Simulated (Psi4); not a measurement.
# GeH4O2 (SMILES [OH][GeH2][OH]) at B2PLYP/cc-pVDZ (density fitting for correlation)

What is the energy change on altering one bond length of GeH4O2 at B2PLYP/cc-pVDZ (density fitting for correlation)? 

The results are computed with Psi4 1.11.

## (1) The molecule

The species is GeH4O2 (7 atoms), meant as a singlet with charge 0. SMILES: `[OH][GeH2][OH]`. The shape is that of a PBE0-D4/def2-TZVP optimisation. This is one conformer, not always the lowest.

Bond lengths: O1–Ge2 1.776 Å, Ge2–O3 1.773 Å, O1–H4 0.959 Å, Ge2–H5 1.543 Å, Ge2–H6 1.525 Å, O3–H7 0.959 Å. Angles: O1–Ge2–O3 110.8°, O1–Ge2–H5 108.6°, O1–Ge2–H6 106.6°, O3–Ge2–H5 109.7°, O3–Ge2–H6 104.9°, Ge2–O1–H4 113.3°, Ge2–O3–H7 113.6°, H5–Ge2–H6 116.1°.

## (2) A single-point energy at B2PLYP/cc-pVDZ (density fitting for correlation)

Contents of input.json:

```json
{
  "schema_name": "qcschema_input",
  "schema_version": 1,
  "molecule": {
    "schema_name": "qcschema_molecule",
    "schema_version": 2,
    "symbols": ["O", "Ge", "O", "H", "H", "H", "H"],
    "geometry": [-2.81814857, -0.78612607, -0.32862337, 0.04440856, 0.71242675, 0.57693339, 2.54621698, -1.5097022, 0.75702429, -3.08951324, -0.79122833, -2.12046168, 0.68672647, 2.75994501, -1.39669658, -0.32597776, 1.63102262, 3.2830212, 3.07193879, -2.1452171, -0.85755772],
    "molecular_charge": 0,
    "molecular_multiplicity": 1,
    "fix_symmetry": "c1",
    "fix_com": true,
    "fix_orientation": true
  },
  "driver": "energy",
  "model": {
    "method": "b2plyp",
    "basis": "cc-pVDZ"
  },
  "keywords": {
    "reference": "rks",
    "puream": true,
    "e_convergence": 1e-09,
    "d_convergence": 1e-08,
    "scf_type": "pk",
    "dft_radial_points": 99,
    "dft_spherical_points": 590,
    "num_frozen_docc": 11
  }
}
```

The run is started by

```bash
$ psi4 --qcschema input.json -n 1 --memory 2200MB
```

stdout:

```text
Psi4 1.11 release

   => Loading Basis Set <=

    Name: CC-PVDZ
    Role: ORBITAL
    Keyword: BASIS

         ---------------------------------------------------------
                                   SCF
                              RKS Reference
                        1 Threads,   2098 MiB Core
         ---------------------------------------------------------

  ==> Geometry <==

    Molecular point group: c1
    Full point group: C1

    Geometry (in Bohr), charge = 0, multiplicity = 1:

       Center              X                  Y                   Z               Mass
    ------------   -----------------  -----------------  -----------------  -----------------
         O           -2.818148570000    -0.786126070000    -0.328623370000    15.994914619570
         GE           0.044408560000     0.712426750000     0.576933390000    73.921177761000
         O            2.546216980000    -1.509702200000     0.757024290000    15.994914619570
         H           -3.089513240000    -0.791228330000    -2.120461680000     1.007825032230
         H            0.686726470000     2.759945010000    -1.396696580000     1.007825032230
         H           -0.325977760000     1.631022620000     3.283021200000     1.007825032230
         H            3.071938790000    -2.145217100000    -0.857557720000     1.007825032230

  Running in c1 symmetry.

  Rotational constants: A =      0.43408  B =      0.20334  C =      0.16156 [cm^-1]
  Rotational constants: A =  13013.32488  B =   6095.90778  C =   4843.55963 [MHz]
  Nuclear repulsion =  219.679499598505060

  Charge       = 0
  Multiplicity = 1
  Electrons    = 52
  Nalpha       = 26
  Nbeta        = 26

  ==> Algorithm <==

  SCF Algorithm Type is PK.
  DIIS enabled.
  MOM disabled.
  Fractional occupation disabled.
  Guess Type is SAD.
  Energy threshold   = 1.00e-09
  Density threshold  = 1.00e-08
  Integral threshold = 1.00e-12

  ==> Primary Basis <==

  Basis Set: CC-PVDZ
    Blend: CC-PVDZ
    Number of shells: 35
    Number of basis functions: 75
    Number of Cartesian functions: 79
    Spherical Harmonics?: true
    Max angular momentum: 2

  ==> DFT Potential <==

   => LibXC <=

    Version 7.1.2

   => Composite Functional: B2PLYP <=

    B2PLYP Double Hybrid Exchange-Correlation Functional

    Deriv               =              1
    GGA                 =           TRUE
    Meta                =          FALSE

    Exchange Hybrid     =           TRUE
    MP2 Hybrid          =           TRUE

   => Exchange Functionals <=

    0.4700     XC_GGA_X_B88

   => Exact (HF) Exchange <=

    0.5300               HF

   => Correlation Functionals <=

    0.7300     XC_GGA_C_LYP

   => MP2 Correlation <=

    0.2700       MP2

   => LibXC Density Thresholds  <==

    XC_GGA_C_LYP:  1.00E-14
    XC_GGA_X_B88:  1.00E-15

   => Molecular Quadrature <=

    Radial Scheme          =       TREUTLER
    Pruning Scheme         =           NONE
    Nuclear Scheme         =       TREUTLER

    Blocking Scheme        =         OCTREE
    BS radius alpha        =              1
    Pruning alpha          =              1
    Radial Points          =             99
    Spherical Points       =            590
    Total Points           =         389945
    Total Blocks           =           2815
    Max Points             =            256
    Max Functions          =             75
    Weights Tolerance      =       1.00E-15

  ==> Integral Setup <==

  Using in-core PK algorithm.
   Calculation information:
      Number of atoms:                   7
      Number of AO shells:              35
      Number of primitives:            154
      Number of atomic orbitals:        79
      Number of basis functions:        75

      Integral cutoff                 1.00e-12
      Number of threads:                 1

  Performing in-core PK
  Using 8125350 doubles for integral storage.
  We computed 197199 shell quartets total.
  Whereas there are 198765 unique shell quartets.

  ==> DiskJK: Disk-Based J/K Matrices <==

    J tasked:                  Yes
    K tasked:                  Yes
    wK tasked:                  No
    Memory [MiB]:              830
    Schwarz Cutoff:          1E-12

  Cached 100.0% of DFT collocation blocks in 0.725 [GiB].

  Minimum eigenvalue in the overlap matrix is 2.0437765767E-02.
  Reciprocal condition number of the overlap matrix is 5.2438268634E-03.
    Using symmetric orthogonalization.

  ==> Pre-Iterations <==

  SCF Guess: Superposition of Atomic Densities via on-the-fly atomic UHF (no occupation information).

   -------------------------
    Irrep   Nso     Nmo
   -------------------------
     A         75      75
   -------------------------
    Total      75      75
   -------------------------

  ==> Iterations <==

                        Total Energy        Delta E     RMS |[F,P]|

   @RKS iter SAD: -2224.98464129233389   -2.22498e+03   0.00000e+00
   @RKS iter   1: -2228.55178507186884   -3.56714e+00   1.53737e-02 ADIIS/DIIS
   @RKS iter   2: -2228.96612609978092   -4.14341e-01   9.64858e-03 ADIIS/DIIS
   @RKS iter   3: -2229.14500260904151   -1.78877e-01   1.96903e-03 ADIIS/DIIS
   @RKS iter   4: -2229.15215148329298   -7.14887e-03   5.91453e-04 ADIIS/DIIS
   @RKS iter   5: -2229.15290583851447   -7.54355e-04   5.15536e-05 DIIS
   @RKS iter   6: -2229.15291404440450   -8.20589e-06   7.90735e-06 DIIS
   @RKS iter   7: -2229.15291447275104   -4.28347e-07   1.70254e-06 DIIS
   @RKS iter   8: -2229.15291449478036   -2.20293e-08   2.82396e-07 DIIS
   @RKS iter   9: -2229.15291449508959   -3.09228e-10   2.00454e-07 DIIS
   @RKS iter  10: -2229.15291449518190   -9.23137e-11   3.92149e-08 DIIS
   @RKS iter  11: -2229.15291449517917    2.72848e-12   4.74175e-09 DIIS
  Energy and wave function converged.

  ==> Post-Iterations <==

   Electrons on quadrature grid:
      Ntotal   =   51.9999997448 ; deviation = -2.552e-07

    Orbital Energies [Eh]
    ---------------------

    Doubly Occupied:

       1A   -401.527820     2A    -50.826165     3A    -45.167247
       4A    -45.167137     5A    -45.166878     6A    -19.727776
       7A    -19.726892     8A     -6.668137     9A     -4.758461
      10A     -4.757746    11A     -4.756270    12A     -1.437714
      13A     -1.434619    14A     -1.429875    15A     -1.427835
      16A     -1.427700    17A     -1.127558    18A     -1.107781
      19A     -0.652953    20A     -0.557039    21A     -0.521215
      22A     -0.446434    23A     -0.417024    24A     -0.404937
      25A     -0.373549    26A     -0.366973

    Virtual:

      27A      0.074212    28A      0.088848    29A      0.111633
      30A      0.164911    31A      0.168327    32A      0.172901
      33A      0.312975    34A      0.355605    35A      0.410076
      36A      0.425230    37A      0.462195    38A      0.512109
      39A      0.538781    40A      0.545989    41A      0.719938
      42A      0.742897    43A      0.811156    44A      0.894258
      45A      0.913008    46A      1.102901    47A      1.138720
      48A      1.159573    49A      1.187203    50A      1.195938
      51A      1.241606    52A      1.399651    53A      1.409880
      54A      1.452640    55A      1.500389    56A      1.514931
      57A      1.599034    58A      1.678723    59A      1.752465
      60A      1.909402    61A      1.922151    62A      2.033218
      63A      2.076779    64A      2.261094    65A      2.273091
      66A      2.760022    67A      2.902388    68A      2.946071
      69A      3.007386    70A      3.085717    71A      3.088803
      72A      3.115617    73A      3.177559    74A      3.815158
      75A      3.821230

    Final Occupation by Irrep:
              A
    DOCC [    26 ]
    NA   [    26 ]
    NB   [    26 ]

  @RKS Final Energy: -2229.15291449517917

   => Energetics <=

    Nuclear Repulsion Energy =            219.6794995985050605
    One-Electron Energy =               -3541.9411430511777326
    Two-Electron Energy =                1139.6800700065005003
    DFT Exchange-Correlation Energy =     -46.5713410490072235
    Empirical Dispersion Energy =           0.0000000000000000
    VV10 Nonlocal Energy =                  0.0000000000000000
    Total Energy =                      -2229.1529144951791750

Computation Completed

Properties will be evaluated at   0.000000,   0.000000,   0.000000 [a0]

Properties computed using the SCF density matrix

 Multipole Moments:

 ------------------------------------------------------------------------------------
     Multipole            Electronic (a.u.)      Nuclear  (a.u.)        Total (a.u.)
 ------------------------------------------------------------------------------------

 L = 1.  Multiply by 2.5417464519 to convert [e a0] to [Debye]
 Dipole X            :          0.5465744           -0.4112045            0.1353699
 Dipole Y            :         -5.5085568            5.8855520            0.3769953
 Dipole Z            :        -21.7844843           20.7973811           -0.9871032
 Magnitude           :                                                    1.0652808

 ------------------------------------------------------------------------------------

	total time  =         20 seconds =       0.33 minutes

   => Loading Basis Set <=

    Name: (CC-PVDZ AUX)
    Role: RIFIT
    Keyword: DF_BASIS_MP2

	 --------------------------------------------------------
	                          DF-MP2
	      2nd-Order Density-Fitted Moller-Plesset Theory
	              RMP2 Wavefunction,   1 Threads

	 --------------------------------------------------------

   => Auxiliary Basis Set <=

  Basis Set: (CC-PVDZ AUX)
    Blend: CC-PVDZ-RI
    Number of shells: 90
    Number of basis functions: 282
    Number of Cartesian functions: 337
    Spherical Harmonics?: true
    Max angular momentum: 4

	 --------------------------------------------------------
	                 NBF =    75, NAUX =   282
	 --------------------------------------------------------
	   CLASS    FOCC     OCC    AOCC    AVIR     VIR    FVIR
	   PAIRS      11      26      15      49      49       0
	 --------------------------------------------------------

	-----------------------------------------------------------
	 ==================> DF-MP2 Energies <====================
	-----------------------------------------------------------
	 Reference Energy          =   -2229.1529144951791750 [Eh]
	 Singles Energy            =      -0.0000000000000000 [Eh]
	 Same-Spin Energy          =      -0.1574357312127806 [Eh]
	 Opposite-Spin Energy      =      -0.4546741263877498 [Eh]
	 Correlation Energy        =      -0.6121098576005304 [Eh]
	 Total Energy              =   -2229.7650243527796192 [Eh]
	-----------------------------------------------------------
	 ================> DF-SCS-MP2 Energies <==================
	-----------------------------------------------------------
	 SCS Same-Spin Scale       =       0.3333333333333333 [-]
	 SCS Opposite-Spin Scale   =       1.2000000000000000 [-]
	 SCS Same-Spin Energy      =      -0.0524785770709269 [Eh]
	 SCS Opposite-Spin Energy  =      -0.5456089516652998 [Eh]
	 SCS Correlation Energy    =      -0.5980875287362266 [Eh]
	 SCS Total Energy          =   -2229.7510020239155892 [Eh]
	-----------------------------------------------------------

    B2PLYP Energy Summary
    ---------------------
    DFT Reference Energy                  = -2229.1529144951791750
    Scaled MP2 Correlation                =    -0.1652696615521432
    @Final double-hybrid DFT total energy = -2229.3181841567311494

	total time  =          0 seconds =       0.00 minutes

    Psi4 run time: 0:00:20.15
```

The result, in JSON:

```text
{
 "driver": "energy",
 "model": {
  "method": "b2plyp",
  "basis": "cc-pVDZ"
 },
 "success": true,
 "return_result": -2229.318184156731,
 "properties": {
  "calcinfo_nbasis": 75,
  "calcinfo_nmo": 75,
  "calcinfo_nalpha": 26,
  "calcinfo_nbeta": 26,
  "calcinfo_natom": 7,
  "nuclear_repulsion_energy": 219.67949959850506,
  "return_energy": -2229.318184156731,
  "scf_one_electron_energy": -3541.9411430511777,
  "scf_two_electron_energy": 1139.6800700065005,
  "scf_xc_energy": -46.57134104900722,
  "scf_dipole_moment": [0.13536986440254628, 0.37699527626612905, -0.9871032360565373],
  "scf_total_energy": -2229.152914495179,
  "scf_iterations": 11
 }
}
```

Run time: 22 s. Hardware: 1 thread of AMD EPYC 7R43 (Zen 3), shared host; peak memory 1.2 GiB.

(Part 1 of 2 ends here.)
